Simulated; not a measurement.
# LiAuF6: one candidate structure, part 3 of 3

Aim: relax LiAuF6 from this start, ZrTiF6 type (Fm-3m, No. 225), and see where it ends.

DFT r2SCAN, scalar-relativistic, plane waves, PAW.

### Step 4. The relaxation

input.yaml reads:

```yaml
crystal:
  lattice:
    - [0.0, 3.919912944, 3.919912944]
    - [3.919912944, 0.0, 3.919912944]
    - [3.919912944, 3.919912944, 0.0]
  atoms:
    - { symbol: Li, position: [0.0, 0.0, 0.0] }
    - { symbol: Au, position: [0.5, 0.5, 0.5] }
    - { symbol: F, position: [0.2573940132, 0.2573940132, 0.7426059868] }
    - { symbol: F, position: [0.7426059868, 0.7426059868, 0.2573940132] }
    - { symbol: F, position: [0.7426059868, 0.2573940132, 0.2573940132] }
    - { symbol: F, position: [0.2573940132, 0.7426059868, 0.7426059868] }
    - { symbol: F, position: [0.2573940132, 0.7426059868, 0.2573940132] }
    - { symbol: F, position: [0.7426059868, 0.2573940132, 0.7426059868] }
basis:
  ecutwfc: 500
kpoints:
  mp_grid: { grid: [6, 6, 6] }
hamiltonian:
  xc: r2scan
scf:
  occupations: { method: gaussian, width: 0.02 }
output:
  forces: true
  stress: true
  eigenvalues: true
relax:
  adjacent_minimum: "off"
  f_tol: 0.01
  max_steps: 80
  cell: { stress_tol: 0.05 }
```

Launch:

```bash
$ dft run input.yaml --threads 1 --pin off --max-ram 2560MiB --backend cpu --events-out ev --progress --plain --runs-dir out
```

The log of the run:

```text
Warning: RAYON_NUM_THREADS=1 ignored (pool sized by the plan → 1); use --threads N
Engine: dft, x86_64-unknown-linux-gnu
Pseudopotentials: kind: paw
Pseudopotential: Li, paw, valence charge 3, recommended cutoff 500 eV (meta_gga), Li.paw
Pseudopotential: Au, paw, valence charge 19, recommended cutoff 500 eV (meta_gga), Au.paw
Pseudopotential: F, paw, valence charge 7, recommended cutoff 500 eV (meta_gga), F.paw
Functional definition: r2SCAN
  parameter k0 = 0.174
  parameter k1 = 0.065
  parameter a1 = 4.9479
  exchange = r2scan_x(k0 = k0, k1 = k1, a1 = a1)
  correlation = r2scan_c
Crystal: 8 atoms, lattice volume = 120.465 Å³
Basis set: ecut = 500 eV, 3119 PW (Γ), exchange–correlation on 180×180×180 points (64 copies of the dense FFT grid, shifted against one another)
Bands: 40, of which v1, the nominal top of the filled ones, is band 32 counted from 1 (31 counted from 0)
Symmetry: 48 space group operations
Space group: Fm-3m (ITA 225), of the structure as read, at distance tolerance 4.9e-5 Å
k-points: 16 of 216
Non-local potential: Li, projectors of the file, l = 0: 3, l = 1: 2, l = 2: 1
Non-local potential: Au, projectors of the file, l = 0: 3, l = 1: 2, l = 2: 2, l = 3: 1
Non-local potential: F, projectors of the file, l = 0: 2, l = 1: 2, l = 2: 1
PAW form: soft (Blöchl's): semilocal exchange-correlation on the pseudo side does not see the compensation charge
PAW frozen core: Au, regenerated for the run's functional (the file was generated under x = pbe(κ = 0.804, μ = 0.2195149727645171), c = pbe(β = 0.06672455060314922))
PAW frozen core: F, regenerated for the run's functional (the file was generated under x = pbe(κ = 0.804, μ = 0.2195149727645171), c = pbe(β = 0.06672455060314922))
PAW one-centre angular grid: Li, 302 points (default); XC on 327 of its mesh's 2665 points in the sphere
PAW one-centre angular grid: Au, 590 points (default); XC on 160 Gauss nodes
PAW one-centre angular grid: F, 302 points (default); XC on 160 Gauss nodes
Initial density: superposition of atomic densities (neutral atoms: chi_scale 0, normalization atom), corrected by the library's trained network
Initial wavefunctions: pseudopotential atomic-orbital guess
Functional: x = r2scan, c = r2scan; τ floored in thin density (d = 2e-4 eV/Å³)
SCF iter   1: F=—  HF=-18222.406515 eV  |F-HF|=—  |Δ(HF+E_count)|=         —  Δρ=8.20e-3  dr2=5.71e-2  dr2_τ=3.72e-1  ethr=1.77e-3  ⟨swp⟩=7.8  Hψ=2807  notcnv=0
preconditioner: auto → Resta (q_TF=auto, 2.455 Å⁻¹)  ε∞=3.0  [insulator: Δε(μ)=2.413 eV  Ē_g=17.684 eV  σ=0.020 eV  W_gap=1.00  n_scr=26 (ndim 8)  ℏωp=24.9 eV  f_vac=0.304  D(μ)=0.00/eV (n_scr^D=0)  ε∞_Penn≈3.0]
SCF iter   2: F=—  HF=-18222.514627 eV  |F-HF|=—  |Δ(HF+E_count)|=   1.08e-1  Δρ=4.49e-3  dr2=6.81e-3  dr2_τ=3.60e-3  ethr=8.92e-5  ⟨swp⟩=3.1  Hψ=1334  notcnv=0  defer=46
SCF iter   3: F=—  HF=-18222.517646 eV  |F-HF|=—  |Δ(HF+E_count)|=   3.02e-3  Δρ=2.11e-3  dr2=2.33e-3  dr2_τ=5.58e-4  ethr=1.06e-5  ⟨swp⟩=3.0  Hψ=1188  notcnv=0  defer=46
SCF iter   4: F=—  HF=-18222.518382 eV  |F-HF|=—  |Δ(HF+E_count)|=   7.36e-4  Δρ=2.66e-4  dr2=9.31e-5  dr2_τ=2.37e-5  ethr=3.64e-6  ⟨swp⟩=2.9  Hψ=1045  notcnv=0  defer=46
SCF iter   5: F=—  HF=-18222.518498 eV  |F-HF|=—  |Δ(HF+E_count)|=   1.16e-4  Δρ=1.08e-4  dr2=9.38e-6  dr2_τ=1.72e-6  ethr=1.46e-7  ⟨swp⟩=2.1  Hψ=911  notcnv=0  defer=46
SCF iter   6: F=—  HF=-18222.518512 eV  |F-HF|=—  |Δ(HF+E_count)|=   1.38e-5  Δρ=2.63e-5  dr2=9.12e-7  dr2_τ=1.01e-7  ethr=1.47e-8  ⟨swp⟩=2.0  Hψ=995  notcnv=0  defer=46
SCF iter   7: F=-18222.518514 eV  HF=-18222.518514 eV  |F-HF|=1.97e-7  |Δ(HF+E_count)|=   1.44e-6  Δρ=4.48e-6  dr2=4.30e-8  dr2_τ=3.03e-9  ethr=1.56e-10  ⟨swp⟩=9.9  Hψ=3208  notcnv=0
SCF 1 converged in 7 iterations: F = -18222.518514 eV  dr2 = 4.30e-8
relax step   1: F+E_penalty+E_count = -18222.51851373 eV  Δ(F+E_penalty+E_count) = +0.000e0 eV  max|allowed force component| = 2.345e-3 eV/Å  Δτ_max = 0.0000 Å  P = +0.001 GPa  Ω = 120.465 Å³  (7 SCF iters, dr2 threshold 1.00e-7 eV, accepted)
Initial density: handed on by an earlier stage of this run
Initial wavefunctions: pseudopotential atomic-orbital guess (no wavefunctions were taken with the density)
iter 1 solved again at ethr=4.10e-7 eV; its pass at ethr=3.10e-3 eV (dr2=2.62e-4 eV) is discarded
SCF iter   1: F=—  HF=-18222.518402 eV  |F-HF|=—  |Δ(HF+E_count)|=         —  Δρ=4.41e-6  dr2=4.30e-8  dr2_τ=3.44e-9  ethr=4.10e-7  ⟨swp⟩=3.1  Hψ=4454  notcnv=0
eigensolver tolerance schedule: the retry pair's looser diagonalisation over-reported the residual by 6089.81 of it (diagonalisation noise at 4.12 of the residual, at the tolerance the schedule requests for it); recorded, not acted on — ethr = c·dr2/N_el stays at c = 1.0e-1
preconditioner: auto → Resta (q_TF=auto, 2.455 Å⁻¹)  ε∞=3.0  [insulator: Δε(μ)=2.425 eV  Ē_g=17.497 eV  σ=0.020 eV  W_gap=1.00  n_scr=26 (ndim 8)  ℏωp=24.9 eV  f_vac=0.312  D(μ)=0.00/eV (n_scr^D=0)  ε∞_Penn≈3.0]
SCF iter   2: F=—  HF=-18222.518514 eV  |F-HF|=—  |Δ(HF+E_count)|=   1.12e-4  Δρ=2.87e-6  dr2=2.17e-8  dr2_τ=5.56e-10  ethr=6.72e-11  ⟨swp⟩=2.2  Hψ=1163  notcnv=0
SCF iter   3: F=—  HF=-18222.518514 eV  |F-HF|=—  |Δ(HF+E_count)|=   1.07e-7  Δρ=1.03e-6  dr2=1.80e-9  dr2_τ=3.71e-10  ethr=3.39e-11  ⟨swp⟩=2.0  Hψ=941  notcnv=0
SCF iter   4: F=—  HF=-18222.518514 eV  |F-HF|=—  |Δ(HF+E_count)|=   3.76e-9  Δρ=4.98e-7  dr2=2.65e-10  dr2_τ=3.98e-11  ethr=2.81e-12  ⟨swp⟩=2.0  Hψ=944  notcnv=0
SCF iter   5: F=-18222.518514 eV  HF=-18222.518514 eV  |F-HF|=0.00e0  |Δ(HF+E_count)|=  7.28e-12  Δρ=2.48e-7  dr2=3.52e-11  dr2_τ=9.14e-12  ethr=1.00e-12  ⟨swp⟩=4.8  Hψ=2084  notcnv=0
SCF 2 converged in 5 iterations: F = -18222.518514 eV  dr2 = 3.52e-11
relax step   2: F+E_penalty+E_count = -18222.51851375 eV  Δ(F+E_penalty+E_count) = -1.575e-8 eV  max|allowed force component| = 2.378e-3 eV/Å  Δτ_max = 0.0000 Å  P = +0.001 GPa  Ω = 120.465 Å³  stress off target by 1.10e-3 GPa  SCF on the basis re-selected at this cell (its energy is not comparable with the rows above)  (5 SCF iters)
basis re-selected at this cell: Δ(F+E_penalty+E_count) = -1.575e-8 eV, ΔP = +0.000 GPa vs the last step (what re-selecting the basis moved, of the pressure what is left beyond the Pulay correction that the steps carried, after the strain that the cell walked since its last selection, with what the two solves' SCF thresholds leave and, on support functions, any second-order correction that the steps lacked; it is no measure of the basis error at this ecutwfc). This SCF's stress stands 1.10e-3 GPa from its target on what of the cell is left free (relax.cell.stress_tol is 5.00e-2 GPa) and its largest allowed force component is 2.38e-3 eV/Å (relax.f_tol is 1.00e-2 eV/Å): within both
SCF converged after 5 iterations
Free energy (F): -18222.518514 eV
Harris-Foulkes:  -18222.518514 eV  (|F-HF|=0.00e0)
Internal energy: -18222.518514 eV  (E = F + TS)
E sigma→0 (E₀):  -18222.518514 eV
Fermi energy:    0.605177 eV
--- Per-component energies (eV) ---
  E_band       = -1086.499662
  E_kinetic    = 1857.066221
  E_local      = -8360.620387  (includes V_loc(G=0)·N_el)
  E_nonlocal   = 477.008868
  E_hartree    = 3336.363693
  E_xc         = -698.359701
  E_vxc        = -1011.123622  (∫ρ·V_xc dr)
  E_paw        = -10963.126581  (= ΣΔE_a)
  E_vpaw       = -794.713951  (= ΣTr[D̂ρ^β])
  E_aug_tail   = 0.006272  (compensation charges beyond the density's cutoff)
  E_vtau       = 73.149722  (kinetic-family band-sum trace: ∫τ·v_τ [+ j·A + Jᵃ·Aᵃ] dr)
  E_ewald      = -3870.492228
  E_core_change = -0.364673  (= ΣΔE_core)
  E_smearing   = -0.000000  (= −TS)
  E_closure    = 0.000000  (closes the sum)
  Σ components = -18222.518514   (vs F -18222.518514, Δ=0.00e0)
--- Forces (eV/Å), atoms counted from 1 ---
  atom   1  Li     0.00000000    -0.00000000     0.00000000
  atom   2  Au     0.00000000    -0.00000000    -0.00000000
  atom   3  F     -0.00000000    -0.00000000    -0.00237771
  atom   4  F     -0.00000000     0.00000000     0.00237771
  atom   5  F     -0.00237771    -0.00000000     0.00000000
  atom   6  F      0.00237771    -0.00000000    -0.00000000
  atom   7  F      0.00000000    -0.00237771    -0.00000000
  atom   8  F     -0.00000000     0.00237771     0.00000000
  max |Σ_I F_I| component: 2.31e-18 eV/Å
--- Stress (GPa, compression-positive) ---
        0.001101       0.000000       0.000000
        0.000000       0.001101      -0.000000
        0.000000      -0.000000       0.001101
  P = ⅓ Tr σ = 0.0011 GPa (0.011 kbar)
--- Band table (eV; the first three rows and the last of 16) ---
  k-point 0: bands = ["-109.7202", "-60.3883", "-60.3883", "-60.3883", "-43.5430", "-23.3093", "-22.7905", "-22.7905", "-22.5591", "-22.5591", "-22.5591", "-7.2288", "-7.2288", "-6.2828", "-6.2828", "-6.2828", "-6.2725", "-4.1858", "-4.1858", "-4.1858", "-2.0445", "-2.0445", "-2.0445", "-2.0089", "-2.0089", "-2.0089", "-1.3729", "-1.3729", "-1.3729", "-1.2369", "-1.2369", "-1.2369", "2.4751", "2.4751", "7.3192", "12.0227", "12.5064", "14.0564", "14.0564", "14.0564"]
  k-point 1: bands = ["-109.7201", "-60.3883", "-60.3883", "-60.3883", "-43.5430", "-23.2845", "-22.8099", "-22.8099", "-22.5879", "-22.5386", "-22.5386", "-7.2848", "-7.2848", "-6.2819", "-6.2594", "-6.2594", "-6.1771", "-4.2220", "-4.0389", "-4.0389", "-2.2534", "-2.1758", "-2.1758", "-2.0184", "-2.0184", "-1.9739", "-1.4402", "-1.4402", "-1.4117", "-1.1560", "-1.1174", "-1.1174", "2.3955", "2.3955", "7.6025", "11.9238", "12.2918", "13.8826", "14.1175", "14.1175"]
  k-point 2: bands = ["-109.7201", "-60.3883", "-60.3882", "-60.3882", "-43.5430", "-23.2276", "-22.8419", "-22.8419", "-22.6528", "-22.5046", "-22.5046", "-7.3882", "-7.3882", "-6.2826", "-6.2089", "-6.2089", "-5.9526", "-4.3238", "-3.7307", "-3.7307", "-2.5998", "-2.4135", "-2.4135", "-1.9754", "-1.9754", "-1.8831", "-1.6154", "-1.6154", "-1.5100", "-1.0640", "-0.9529", "-0.9529", "2.2403", "2.2403", "8.3352", "11.0227", "12.3420", "14.2066", "14.2933", "14.2933"]
  k-point 15: bands = ["-109.7201", "-60.3883", "-60.3883", "-60.3883", "-43.5430", "-23.1527", "-22.9275", "-22.8178", "-22.5730", "-22.5689", "-22.5420", "-7.5929", "-7.3299", "-6.2552", "-6.1597", "-6.1090", "-5.6461", "-3.9206", "-3.8552", "-3.8139", "-2.6736", "-2.4851", "-2.3488", "-2.2210", "-2.1728", "-2.1366", "-1.9855", "-1.7545", "-1.4851", "-1.0349", "-0.7301", "-0.6073", "1.9354", "2.3359", "9.8736", "10.7106", "11.3400", "12.5280", "14.1075", "14.5272"]
--- Relaxed structure (1 steps of the walk, 1 accepted, 1 SCFs on fresh bases) ---
  F+E_penalty+E_count = -18222.51851375 eV   max|allowed force component| = 2.378e-3 eV/Å   (the final SCF, on the basis selected at the relaxed cell)
  cell:  # Å, volume = 120.4645 Å³
    - [0.0, 3.919912944, 3.919912944]
    - [3.919912944, 0.0, 3.919912944]
    - [3.919912944, 3.919912944, 0.0]
  atoms:
    - { symbol: Li, position: [0.0, 0.0, 0.0] }
    - { symbol: Au, position: [0.5, 0.5, 0.5] }
    - { symbol: F, position: [0.25739401320000005, 0.25739401320000005, 0.7426059867999999] }
    - { symbol: F, position: [0.7426059868000001, 0.7426059868000001, 0.2573940131999999] }
    - { symbol: F, position: [0.7426059867999999, 0.25739401320000005, 0.2573940132000001] }
    - { symbol: F, position: [0.2573940131999999, 0.7426059868000001, 0.7426059868000001] }
    - { symbol: F, position: [0.25739401320000005, 0.7426059867999999, 0.2573940132000001] }
    - { symbol: F, position: [0.7426059868000001, 0.2573940131999999, 0.7426059868000001] }
```

Run time: 21 s. Hardware: 1 thread of Intel Xeon at 2.70GHz, shared host; peak memory 0.84 GiB.

Relaxation path:

| step | E - E(step 1) (eV/cell) | largest force component (eV/Å) | pressure (GPa) | volume (Å³) |
| --- | --- | --- | --- | --- |
| 1 | 0.0000 | 0.0023 | 0.00 | 120.46 |
| 2 | 0.0000 | 0.0024 | 0.00 | 120.46 |

Step 1 is the start. Step 2 repeats the geometry before it on a plane-wave basis chosen anew for that cell, so its energy need not be comparable with the rows above.

Lengths and angles in the start's conventional setting:

|  | before | after | change |
| --- | --- | --- | --- |
| a (Å) | 7.840 | 7.840 | 0.0 % |
| b (Å) | 7.840 | 7.840 | 0.0 % |
| c (Å) | 7.840 | 7.840 | 0.0 % |
| volume (Å³/atom) | 15.06 | 15.06 | 0.0 % |
| shortest distance (Å) | 1.902 | 1.902 | 0.0 % |
| space group (0.01 Å) | Fm-3m | Fm-3m | same |

Forces and stress were held to the start's 48 operations: a distortion of lower symmetry was not tested.

### Step 5. Results

What follows sums up all 3 parts. Changes of volume or cell count from the first structure of part 1.

Formation energies count from the elements, computed with the same settings in runs not shown here.

| quantity | value |
| --- | --- |
| cell (conventional) | a = 7.840 Å, b = 7.840 Å, c = 7.840 Å, α = 90.00°, β = 90.00°, γ = 90.00° |
| space group | Fm-3m (No. 225) |
| volume | 15.06 Å³/atom |
| gap on the mesh | 2.42 eV |
| formation energy from the elements | -1.593 eV/atom |

What this shows: The space group stayed Fm-3m, and from the first guess the volume went from 13.86 to 15.06 Å³/atom. With -1.59 eV/atom it lies under the elements, which doesn't yet make it stable against other compounds of them. Spin-orbit coupling is left out, which matters for the bands of Au.

These are semilocal Kohn-Sham gaps, which aren't the measured quantity. Such gaps usually fall short of the measured ones.
